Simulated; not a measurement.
# SiHg3S: response at fixed volumes

The task, for SiHg3S: find the volume at zero pressure and see how it responds at chosen volumes.

Program: an electronic-structure code. Level of theory: DFT LDA, scalar-relativistic, plane waves, PAW. These are calculated values, not measurements.

1 further run of the same task is left out (it didn't finish).

### 1 The system as given

It takes space group Pm-3m (No. 221, cubic). Conventional cell: a = 5.720 Å, b = 5.720 Å, c = 5.720 Å, α = 90.00°, β = 90.00°, γ = 90.00°. Around Si (site symmetry m-3m) lie 12 Hg at 4.04 Å. Around S (site symmetry m-3m) lie 6 Hg at 2.86 Å. Hg (site symmetry 4/mmm) has 2 S at 2.86 Å and 4 Si at 4.04 Å and 8 Hg at 4.04 Å as nearest neighbours.

Coordinates:

```cif
data_structure
_symmetry_space_group_name_H-M 'P 1'
_symmetry_Int_Tables_number 1
_cell_length_a 5.7200
_cell_length_b 5.7200
_cell_length_c 5.7200
_cell_angle_alpha 90.000
_cell_angle_beta 90.000
_cell_angle_gamma 90.000
_cell_volume 187.15
loop_
_atom_site_label
_atom_site_type_symbol
_atom_site_fract_x
_atom_site_fract_y
_atom_site_fract_z
_atom_site_occupancy
Si1 Si 0.00000 0.00000 0.00000 1
S1 S 0.50000 0.50000 0.50000 1
Hg1 Hg 0.50000 0.50000 0.00000 1
Hg2 Hg 0.50000 0.00000 0.50000 1
Hg3 Hg 0.00000 0.50000 0.50000 1
```

The cell was made up by rule, so the compound may not exist in this form.

The cell is the ideal cubic antiperovskite prototype; whether it is the stable structure of this composition wasn't checked.

### 2 Coarse point 1 of the search for the rest volume

input.yaml reads:

```yaml
crystal:
  lattice:
    - [5.72, 0.0, 0.0]
    - [0.0, 5.72, 0.0]
    - [0.0, 0.0, 5.72]
  atoms:
    - { symbol: Si, position: [0.0, 0.0, 0.0] }
    - { symbol: S, position: [0.5, 0.5, 0.5] }
    - { symbol: Hg, position: [0.5, 0.5, 0.0] }
    - { symbol: Hg, position: [0.5, 0.0, 0.5] }
    - { symbol: Hg, position: [0.0, 0.5, 0.5] }
basis:
  ecutwfc: 420
kpoints:
  mp_grid: { grid: [4, 4, 4] }
hamiltonian:
  xc: lda
scf:
  occupations: { method: gaussian, width: 0.05 }
output:
  forces: true
  stress: true
  eigenvalues: true
```

Launch:

```
$ dft run input.yaml --threads 1 --pin off --max-ram 1280MiB --backend cpu --events-out ev --progress --plain --runs-dir out
```

What it wrote, shortened:

```text
[...]
SCF converged after 11 iterations
Free energy (F): -42039.476886 eV
[...]
E sigma→0 (E₀):  -42039.472289 eV
Entropy (-TS):   -0.009193 eV (-1.839 meV/atom)
Fermi energy:    4.699654 eV
[...]
--- Forces (eV/Å), atoms counted from 1 ---
  atom   1  Si    -0.00000000     0.00000000     0.00000000
  atom   2  S      0.00000000    -0.00000000    -0.00000000
  atom   3  Hg     0.00000000     0.00000000    -0.00000000
  atom   4  Hg     0.00000000    -0.00000000    -0.00000000
  atom   5  Hg     0.00000000    -0.00000000    -0.00000000
[...]
--- Stress (GPa, compression-positive) ---
       -5.995002      -0.000000       0.000000
        0.000000      -5.995002      -0.000000
       -0.000000      -0.000000      -5.995002
  P = ⅓ Tr σ = -5.9950 GPa (-59.950 kbar)
--- Band table (eV; the first three rows and the last of 10) ---
[...]
```

It took 9.8 s on 1 thread of Arm Neoverse N1, shared host; peak memory 0.4 GiB.

### 3 Coarse point 2 of the search for the rest volume

input.yaml, as its differences from that of step 2:

```diff
@@ -2,5 +2,5 @@
   lattice:
-    - [5.72, 0.0, 0.0]
-    - [0.0, 5.72, 0.0]
-    - [0.0, 0.0, 5.72]
+    - [5.6231142858, 0.0, 0.0]
+    - [0.0, 5.6231142858, 0.0]
+    - [0.0, 0.0, 5.6231142858]
   atoms:
```

Launch:

```
$ dft run input.yaml --threads 1 --pin off --max-ram 1280MiB --backend cpu --events-out ev --progress --plain --runs-dir out
```

What it wrote, shortened:

```text
[...]
SCF converged after 10 iterations
Free energy (F): -42039.826499 eV
[...]
E sigma→0 (E₀):  -42039.821698 eV
Entropy (-TS):   -0.009601 eV (-1.920 meV/atom)
Fermi energy:    5.246142 eV
[...]
--- Forces (eV/Å), atoms counted from 1 ---
  atom   1  Si    -0.00000000    -0.00000000    -0.00000000
  atom   2  S      0.00000000    -0.00000000     0.00000000
  atom   3  Hg    -0.00000000     0.00000000    -0.00000000
  atom   4  Hg    -0.00000000    -0.00000000    -0.00000000
  atom   5  Hg     0.00000000    -0.00000000     0.00000000
[...]
--- Stress (GPa, compression-positive) ---
       -5.966635      -0.000000       0.000000
        0.000000      -5.966635       0.000000
        0.000000       0.000000      -5.966635
  P = ⅓ Tr σ = -5.9666 GPa (-59.666 kbar)
--- Band table (eV; the first three rows and the last of 10) ---
[...]
```

It took 9.2 s on 1 thread of Arm Neoverse N1, shared host; peak memory 0.4 GiB.

### 4 Coarse point 3 of the search for the rest volume

input.yaml, as its differences from that of step 3:

```diff
@@ -2,5 +2,5 @@
   lattice:
-    - [5.6231142858, 0.0, 0.0]
-    - [0.0, 5.6231142858, 0.0]
-    - [0.0, 0.0, 5.6231142858]
+    - [5.2200368958, 0.0, 0.0]
+    - [0.0, 5.2200368958, 0.0]
+    - [0.0, 0.0, 5.2200368958]
   atoms:
```

Launch:

```
$ dft run input.yaml --threads 1 --pin off --max-ram 1280MiB --backend cpu --events-out ev --progress --plain --runs-dir out
```

What it wrote, shortened:

```text
[...]
SCF converged after 9 iterations
Free energy (F): -42040.977950 eV
[...]
E sigma→0 (E₀):  -42040.971674 eV
Entropy (-TS):   -0.012553 eV (-2.511 meV/atom)
Fermi energy:    8.000535 eV
[...]
--- Forces (eV/Å), atoms counted from 1 ---
  atom   1  Si    -0.00000000     0.00000000     0.00000000
  atom   2  S      0.00000000    -0.00000000     0.00000000
  atom   3  Hg    -0.00000000    -0.00000000    -0.00000000
  atom   4  Hg    -0.00000000    -0.00000000     0.00000000
  atom   5  Hg     0.00000000    -0.00000000     0.00000000
[...]
--- Stress (GPa, compression-positive) ---
       -3.538098      -0.000000       0.000000
        0.000000      -3.538098       0.000000
        0.000000       0.000000      -3.538098
  P = ⅓ Tr σ = -3.5381 GPa (-35.381 kbar)
--- Band table (eV; the first three rows and the last of 10) ---
[...]
```

Run time: 6.6 s. Hardware: 1 thread of Arm Neoverse N1, shared host; peak memory 0.38 GiB.

### 5 Coarse point 4 of the search for the rest volume

input.yaml, as its differences from that of step 4:

```diff
@@ -2,5 +2,5 @@
   lattice:
-    - [5.2200368958, 0.0, 0.0]
-    - [0.0, 5.2200368958, 0.0]
-    - [0.0, 0.0, 5.2200368958]
+    - [4.9731969058, 0.0, 0.0]
+    - [0.0, 4.9731969058, 0.0]
+    - [0.0, 0.0, 4.9731969058]
   atoms:
```

Launch:

```
$ dft run input.yaml --threads 1 --pin off --max-ram 1280MiB --backend cpu --events-out ev --progress --plain --runs-dir out
```

What it wrote, shortened:

```text
[...]
SCF converged after 7 iterations
Free energy (F): -42041.142216 eV
[...]
E sigma→0 (E₀):  -42041.137219 eV
Entropy (-TS):   -0.009994 eV (-1.999 meV/atom)
Fermi energy:    10.156479 eV
[...]
--- Forces (eV/Å), atoms counted from 1 ---
  atom   1  Si    -0.00000000    -0.00000000    -0.00000000
  atom   2  S      0.00000000    -0.00000000    -0.00000000
  atom   3  Hg     0.00000000     0.00000000    -0.00000000
  atom   4  Hg     0.00000000    -0.00000000    -0.00000000
  atom   5  Hg     0.00000000     0.00000000     0.00000000
[...]
--- Stress (GPa, compression-positive) ---
        1.513669       0.000000       0.000000
        0.000000       1.513669      -0.000000
        0.000000       0.000000       1.513669
  P = ⅓ Tr σ = 1.5137 GPa (15.137 kbar)
--- Band table (eV; the first three rows and the last of 10) ---
[...]
```

Wall time 5.5 s (1 thread of Arm Neoverse N1, shared host); peak memory 0.37 GiB.

### 6 Coarse point 5 of the search for the rest volume

input.yaml, as its differences from that of step 5:

```diff
@@ -2,5 +2,5 @@
   lattice:
-    - [4.9731969058, 0.0, 0.0]
-    - [0.0, 4.9731969058, 0.0]
-    - [0.0, 0.0, 4.9731969058]
+    - [5.0307317166, 0.0, 0.0]
+    - [0.0, 5.0307317166, 0.0]
+    - [0.0, 0.0, 5.0307317166]
   atoms:
```

Launch:

```
$ dft run input.yaml --threads 1 --pin off --max-ram 1280MiB --backend cpu --events-out ev --progress --plain --runs-dir out
```

What it wrote, shortened:

```text
[...]
SCF converged after 7 iterations
Free energy (F): -42041.161955 eV
[...]
E sigma→0 (E₀):  -42041.156530 eV
Entropy (-TS):   -0.010850 eV (-2.170 meV/atom)
Fermi energy:    9.610239 eV
[...]
--- Forces (eV/Å), atoms counted from 1 ---
  atom   1  Si    -0.00000000     0.00000000     0.00000000
  atom   2  S      0.00000000    -0.00000000     0.00000000
  atom   3  Hg     0.00000000    -0.00000000    -0.00000000
  atom   4  Hg     0.00000000    -0.00000000     0.00000000
  atom   5  Hg     0.00000000    -0.00000000    -0.00000000
[...]
--- Stress (GPa, compression-positive) ---
       -0.007754      -0.000000       0.000000
        0.000000      -0.007754       0.000000
        0.000000       0.000000      -0.007754
  P = ⅓ Tr σ = -0.0078 GPa (-0.078 kbar)
--- Band table (eV; the first three rows and the last of 10) ---
[...]
```

It took 5.5 s on 1 thread of Arm Neoverse N1, shared host; peak memory 0.37 GiB.

Symmetry fixes shape and atoms, so only the volume is sought, on a coarse mesh:

```csv
try,volume (Å³/atom),pressure (GPa)
1,37.430,-6.00
2,35.560,-5.97
3,28.448,-3.54
4,24.600,1.51
5,25.464,-0.01
```

### 7 Single point at 1.000 V0

input.yaml reads:

```yaml
crystal:
  lattice:
    - [5.0307, 0.0, 0.0]
    - [0.0, 5.0307, 0.0]
    - [0.0, 0.0, 5.0307]
  atoms:
    - { symbol: Si, position: [0.0, 0.0, 0.0] }
    - { symbol: S, position: [0.5, 0.5, 0.5] }
    - { symbol: Hg, position: [0.5, 0.5, 0.0] }
    - { symbol: Hg, position: [0.5, 0.0, 0.5] }
    - { symbol: Hg, position: [0.0, 0.5, 0.5] }
basis:
  ecutwfc: 420
kpoints:
  mp_grid: { grid: [8, 8, 8] }
hamiltonian:
  xc: lda
scf:
  occupations: { method: fermi_dirac, width: 0.15 }
output:
  forces: true
  stress: true
  eigenvalues: true
```

Launch:

```
$ dft run input.yaml --threads 1 --pin off --max-ram 1280MiB --backend cpu --events-out ev --progress --plain --runs-dir out
```

What it wrote, shortened:

```text
Warning: RAYON_NUM_THREADS=1 ignored (pool sized by the plan → 1); use --threads N
band count auto-derived: 43 (N_el = 70.0; filled up to band 35; 42 by the electrons, moments and atoms)
[...]
Pseudopotentials: kind: paw
Pseudopotential: Si, paw, valence charge 4, recommended cutoff 420 eV (normal), Si.paw
Pseudopotential: S, paw, valence charge 6, recommended cutoff 420 eV (normal), S.paw
Pseudopotential: Hg, paw, valence charge 20, recommended cutoff 420 eV (normal), Hg.paw
Functional definition: SPW92
[...]
Crystal: 5 atoms, lattice volume = 127.317 Å³
Basis set: ecut = 420 eV, 2517 PW (Γ)
Bands: 43, of which v1, the nominal top of the filled ones, is band 35 counted from 1 (34 counted from 0)
Symmetry: 48 space group operations
Space group: Pm-3m (ITA 221), of the structure as read, at distance tolerance 5.0e-5 Å
k-points: 35 of 512
[...]
SCF iter   1: F=—  HF=-42041.663092 eV  |F-HF|=—  |Δ(HF+E_count)|=         —  Δρ=5.67e-3  dr2=5.10e-2  ethr=1.77e-3  ⟨swp⟩=6.8  Hψ=5665  notcnv=0  defer=2
[...]
SCF iter   7: F=-42041.650210 eV  HF=-42041.650210 eV  |F-HF|=2.08e-8  |Δ(HF+E_count)|=   1.81e-7  Δρ=4.18e-6  dr2=3.25e-8  ethr=1.43e-10  ⟨swp⟩=4.8  Hψ=6231  notcnv=0
[...]
SCF converged after 7 iterations
Free energy (F): -42041.650210 eV
[...]
E sigma→0 (E₀):  -42041.503196 eV
Entropy (-TS):   -0.294028 eV (-58.806 meV/atom)
Fermi energy:    9.520237 eV
[...]
--- Forces (eV/Å), atoms counted from 1 ---
  atom   1  Si    -0.00000000     0.00000000     0.00000000
  atom   2  S      0.00000000    -0.00000000     0.00000000
  atom   3  Hg     0.00000000     0.00000000     0.00000000
  atom   4  Hg    -0.00000000    -0.00000000     0.00000000
  atom   5  Hg     0.00000000    -0.00000000    -0.00000000
[...]
--- Stress (GPa, compression-positive) ---
       -0.719965       0.000000       0.000000
        0.000000      -0.719965       0.000000
        0.000000      -0.000000      -0.719965
  P = ⅓ Tr σ = -0.7200 GPa (-7.200 kbar)
--- Band table (eV; the first three rows and the last of 35) ---
[...]
```

Run time: 18 s. Hardware: 1 thread of Arm Neoverse N1, shared host; peak memory 0.44 GiB.

### 8 Phonons at Γ at 1.000 V0

input.yaml, as its differences from that of step 7:

```diff
@@ -20,4 +20,5 @@
 output:
-  forces: true
-  stress: true
   eigenvalues: true
+phonons:
+  method: dfpt
+  eigenvectors: true
```

Launch:

```
$ dft run input.yaml --threads 1 --pin off --max-ram 1280MiB --backend cpu --events-out ev --progress --plain --runs-dir out
```

What it wrote:

```text
Warning: RAYON_NUM_THREADS=1 ignored (pool sized by the plan → 1); use --threads N
band count auto-derived: 43 (N_el = 70.0; filled up to band 35; 42 by the electrons, moments and atoms)
zone centre: on kpoints.mp_grid the ground state, and the responses unless they are solved on pairs of k-points, stand on 125 of the mesh's 512 k-points, reduced under 8 symmetry operations, with k and −k counted as one. Each operation leaves every solved displacement unchanged or reverses it
Engine: dft, aarch64-unknown-linux-gnu
[... 5 set-up lines as earlier in the session ...]
  exchange = slater_x
  correlation = pw_c
Crystal: 5 atoms, lattice volume = 127.317 Å³
Basis set: ecut = 420 eV, 2517 PW (Γ), exchange–correlation on 72×72×72 points (8 copies of the dense FFT grid, shifted against one another)
Bands: 43, of which v1, the nominal top of the filled ones, is band 35 counted from 1 (34 counted from 0)
[... 1 set-up line as earlier in the session ...]
k-points: 125 of 512 (irreducible under 8 space group operations)
Non-local potential: Si, projectors of the file, l = 0: 2, l = 1: 2, l = 2: 2
Non-local potential: S, projectors of the file, l = 0: 2, l = 1: 2, l = 2: 2
Non-local potential: Hg, projectors of the file, l = 0: 3, l = 1: 2, l = 2: 2, l = 3: 1
PAW form: soft (Blöchl's): semilocal exchange-correlation on the pseudo side does not see the compensation charge
PAW frozen core: Si, regenerated for the run's functional, and the local potential with it (the file was generated under x = pbe(κ = 0.804, μ = 0.2195149727645171), c = pbe(β = 0.06672455060314922))
PAW frozen core: S, regenerated for the run's functional, and the local potential with it (the file was generated under x = pbe(κ = 0.804, μ = 0.2195149727645171), c = pbe(β = 0.06672455060314922))
PAW frozen core: Hg, regenerated for the run's functional, and the local potential with it (the file was generated under x = pbe(κ = 0.804, μ = 0.2195149727645171), c = pbe(β = 0.06672455060314922))
PAW one-centre angular grid: Si, 110 points (default); XC on 64 Gauss nodes
PAW one-centre angular grid: S, 110 points (default); XC on 64 Gauss nodes
PAW one-centre angular grid: Hg, 590 points (default); XC on 64 Gauss nodes
Initial density: superposition of atomic densities (neutral atoms: chi_scale 0, normalization atom), corrected by the library's trained network
Initial wavefunctions: pseudopotential atomic-orbital guess
Functional: x = slater, c = lda
SCF iter   1: F=—  HF=-42041.663127 eV  |F-HF|=—  |Δ(HF+E_count)|=         —  Δρ=5.67e-3  dr2=5.10e-2  ethr=1.77e-3  ⟨swp⟩=6.8  Hψ=20195  notcnv=0  defer=4
preconditioner: auto → Kerker (q_TF=auto, 2.469 Å⁻¹)  [metal: Δε(μ)=0.016 eV  Ē_g=9.452 eV  σ=0.150 eV  W_gap=0.03  n_scr=26 (ndim 8)  ℏωp=22.3 eV  f_vac=0.000  D(μ)=3.99/eV (n_scr^D=26)]
SCF iter   2: F=—  HF=-42041.655772 eV  |F-HF|=—  |Δ(HF+E_count)|=   7.35e-3  Δρ=3.26e-3  dr2=2.22e-2  ethr=7.28e-5  ⟨swp⟩=1.0  Hψ=6377  notcnv=0  defer=4
SCF iter   3: F=—  HF=-42041.650247 eV  |F-HF|=—  |Δ(HF+E_count)|=   5.52e-3  Δρ=6.46e-4  dr2=6.10e-4  ethr=3.17e-5  ⟨swp⟩=2.0  Hψ=6057  notcnv=0  defer=4
SCF iter   4: F=—  HF=-42041.650206 eV  |F-HF|=—  |Δ(HF+E_count)|=   4.14e-5  Δρ=2.44e-4  dr2=7.29e-5  ethr=8.72e-7  ⟨swp⟩=2.5  Hψ=7961  notcnv=0  defer=4
SCF iter   5: F=—  HF=-42041.650208 eV  |F-HF|=—  |Δ(HF+E_count)|=   2.03e-6  Δρ=7.66e-5  dr2=1.36e-5  ethr=1.04e-7  ⟨swp⟩=1.1  Hψ=5376  notcnv=0  defer=4
SCF iter   6: F=—  HF=-42041.650218 eV  |F-HF|=—  |Δ(HF+E_count)|=   1.02e-5  Δρ=1.77e-5  dr2=1.26e-6  ethr=1.95e-8  ⟨swp⟩=1.9  Hψ=6291  notcnv=0  defer=4
SCF iter   7: F=—  HF=-42041.650213 eV  |F-HF|=—  |Δ(HF+E_count)|=   4.77e-6  Δρ=4.14e-6  dr2=3.24e-8  ethr=1.80e-9  ⟨swp⟩=2.2  Hψ=6784  notcnv=0  defer=4
SCF iter   8: F=—  HF=-42041.650213 eV  |F-HF|=—  |Δ(HF+E_count)|=   6.94e-9  Δρ=8.91e-7  dr2=2.97e-9  ethr=4.63e-11  ⟨swp⟩=2.0  Hψ=8210  notcnv=0  defer=4
SCF iter   9: F=—  HF=-42041.650213 eV  |F-HF|=—  |Δ(HF+E_count)|=  6.11e-10  Δρ=2.53e-7  dr2=1.31e-10  ethr=4.24e-12  ⟨swp⟩=1.9  Hψ=6024  notcnv=0  defer=4
SCF iter  10: F=—  HF=-42041.650213 eV  |F-HF|=—  |Δ(HF+E_count)|=  3.64e-11  Δρ=7.60e-8  dr2=1.01e-11  ethr=1.00e-12  ⟨swp⟩=1.0  Hψ=5367  notcnv=0  defer=4
SCF iter  11: F=-42041.650213 eV  HF=-42041.650213 eV  |F-HF|=0.00e0  |Δ(HF+E_count)|=  2.18e-11  Δρ=2.61e-8  dr2=9.23e-13  ethr=1.00e-12  ⟨swp⟩=5.4  Hψ=20799  notcnv=0
SCF 1 converged in 11 iterations: F = -42041.650213 eV  dr2 = 9.23e-13
DFPT response loops at Γ: preconditioner auto → Kerker (q_TF=auto, 2.469 Å⁻¹) (partly filled bands, converged f_vac=0.000); β = 1.00, the filter's whole step (`scf.mixing.beta` (0.50) is not read by the response loops under this deck's `scf.mixing.preconditioner`; to damp them name `kerker` or `kerker_dos`, under which they read `scf.mixing.beta`, and type it under 1.00, their step now; both keys bind the ground state too); Broyden in place of MSR1
the run's response loops start from zero, take more passes and end by a threshold: the memory limit or budget leaves too little room for the subspace of the ground state's own states beside the solves, or none could be made (phonons.method)
SCF converged after 11 iterations
Free energy (F): -42041.650213 eV
Harris-Foulkes:  -42041.650213 eV  (|F-HF|=0.00e0)
Internal energy: -42041.356182 eV  (E = F + TS)
E sigma→0 (E₀):  -42041.503198 eV
Entropy (-TS):   -0.294031 eV (-58.806 meV/atom)
Fermi energy:    9.520262 eV
--- Per-component energies (eV) ---
  E_band       = -1446.234484
  E_kinetic    = 1956.554273
  E_local      = -10236.611422  (includes V_loc(G=0)·N_el)
  E_nonlocal   = 298.122850
  E_hartree    = 4402.748956
  E_xc         = -804.944729
  E_vxc        = -916.821775  (∫ρ·V_xc dr)
  E_paw        = -30020.254239  (= ΣΔE_a)
  E_vpaw       = -1352.978838  (= ΣTr[D̂ρ^β])
  E_aug_tail   = 0.002606  (compensation charges beyond the density's cutoff)
  E_ewald      = -7638.940283
  E_core_change = 1.965806  (= ΣΔE_core)
  E_smearing   = -0.294031  (= −TS)
  E_closure    = -0.000000  (closes the sum)
  Σ components = -42041.650213   (vs F -42041.650213, Δ=0.00e0)
--- Band table (eV; the first three rows and the last of 125) ---
  k-point 0: bands = ["-105.4499", "-105.4497", "-105.4497", "-53.8318", "-53.8318", "-53.8318", "-53.7025", "-53.7025", "-53.7025", "-53.7020", "-53.7020", "-53.7020", "-5.5645", "1.5457", "2.1582", "2.1582", "2.1582", "2.5907", "2.5907", "2.6707", "2.6707", "3.0400", "3.0400", "3.0400", "3.3143", "3.3143", "3.3143", "3.4053", "4.5143", "4.5245", "4.5245", "4.5245", "7.5200", "7.5200", "7.6973", "9.4404", "9.4404", "9.4404", "15.0768", "15.0768", "15.0768", "15.9813", "15.9813"]
  k-point 1: bands = ["-105.4499", "-105.4497", "-105.4497", "-53.8318", "-53.8318", "-53.8318", "-53.7025", "-53.7025", "-53.7025", "-53.7020", "-53.7020", "-53.7020", "-5.5236", "1.6084", "2.1643", "2.1716", "2.1716", "2.3243", "2.5918", "2.6756", "2.6996", "3.0252", "3.0252", "3.0333", "3.1985", "3.1985", "3.3143", "3.3853", "3.9237", "4.6837", "4.6837", "5.0052", "7.2487", "7.5370", "8.1353", "9.4838", "9.4838", "9.9373", "14.3610", "14.6654", "14.6654", "15.7327", "15.7327"]
  k-point 2: bands = ["-105.4499", "-105.4498", "-105.4497", "-53.8318", "-53.8317", "-53.8317", "-53.7026", "-53.7024", "-53.7024", "-53.7021", "-53.7021", "-53.7020", "-5.4198", "1.6593", "1.8361", "2.1794", "2.2128", "2.2128", "2.5945", "2.6848", "2.7785", "2.9041", "2.9041", "3.0168", "3.0637", "3.0637", "3.3144", "3.3282", "3.5313", "5.0054", "5.0054", "5.1888", "6.6429", "7.5809", "9.5098", "9.5885", "9.5885", "10.8258", "13.4306", "14.0037", "14.0037", "15.2641", "15.2649"]
  k-point 124: bands = ["-105.4498", "-105.4498", "-105.4498", "-53.8372", "-53.8290", "-53.8290", "-53.7046", "-53.7046", "-53.7046", "-53.7000", "-53.7000", "-53.7000", "-4.5464", "0.5707", "0.5707", "0.5707", "1.9086", "2.6785", "2.6785", "2.6785", "2.6948", "2.6948", "2.6948", "3.1489", "3.1489", "3.3267", "3.3267", "3.3267", "4.2454", "5.2712", "5.2712", "5.2712", "7.4853", "7.4853", "7.4853", "12.2474", "12.2474", "12.2474", "14.1271", "14.1271", "14.1271", "14.1292", "15.3879"]
--- Phonons (Γ-DFPT): 4 representative perturbations + reference, on 125 of 512 k-points (Σ response iterations 30) ---
  k mesh reduced under 8 symmetry operations, with k and −k counted as one. Each operation leaves every solved displacement unchanged or reverses it
  ASR residual: 2.935e-4 → 0.000e0 eV/Å²; symmetrization residual: 2.685e-5 eV/Å²
  ASR residual per site (eV/Å²): 8.25e-5 2.93e-4 1.64e-4 1.64e-4 1.64e-4
  Γ frequencies (cm⁻¹): -107.57 -107.57 -107.57 -38.63 -38.63 -38.63 0.00 0.00 0.00 38.17 38.17 38.17 299.25 299.25 299.25
  non-analytic LO–TO correction: not included (Born effective charges unavailable; polar crystals: no LO–TO splitting at Γ)
```

Run time: 18 min. Hardware: 1 thread of Arm Neoverse N1, shared host; peak memory 0.96 GiB.

The optical modes at Γ, the three translations left out (i: imaginary):

```csv
cm⁻¹,THz,modes
108i,3.22i,3
39i,1.16i,3
38,1.14,3
299,8.97,3
```

Displacements in the most unstable mode (108i cm⁻¹), eigenvector over the root of the mass, scaled so that the longest move is 1. It is one member of a degenerate level, so its direction within the level is arbitrary.

```csv
atom,x,y,z
Si1,0.01,-0.40,0.92
S2,0.00,-0.05,0.12
Hg3,0.00,0.04,0.05
Hg4,0.00,-0.02,-0.10
Hg5,0.00,0.04,-0.10
```

Displacements in the highest mode (299 cm⁻¹), eigenvector over the root of the mass, scaled so that the longest move is 1. It is one member of a degenerate level, so its direction within the level is arbitrary.

```csv
atom,x,y,z
Si1,0.00,0.00,-0.07
S2,0.00,0.05,1.00
Hg3,0.00,0.00,-0.18
Hg4,0.00,-0.01,0.01
Hg5,0.00,0.00,0.01
```

(Continued in part 2 of 2.)
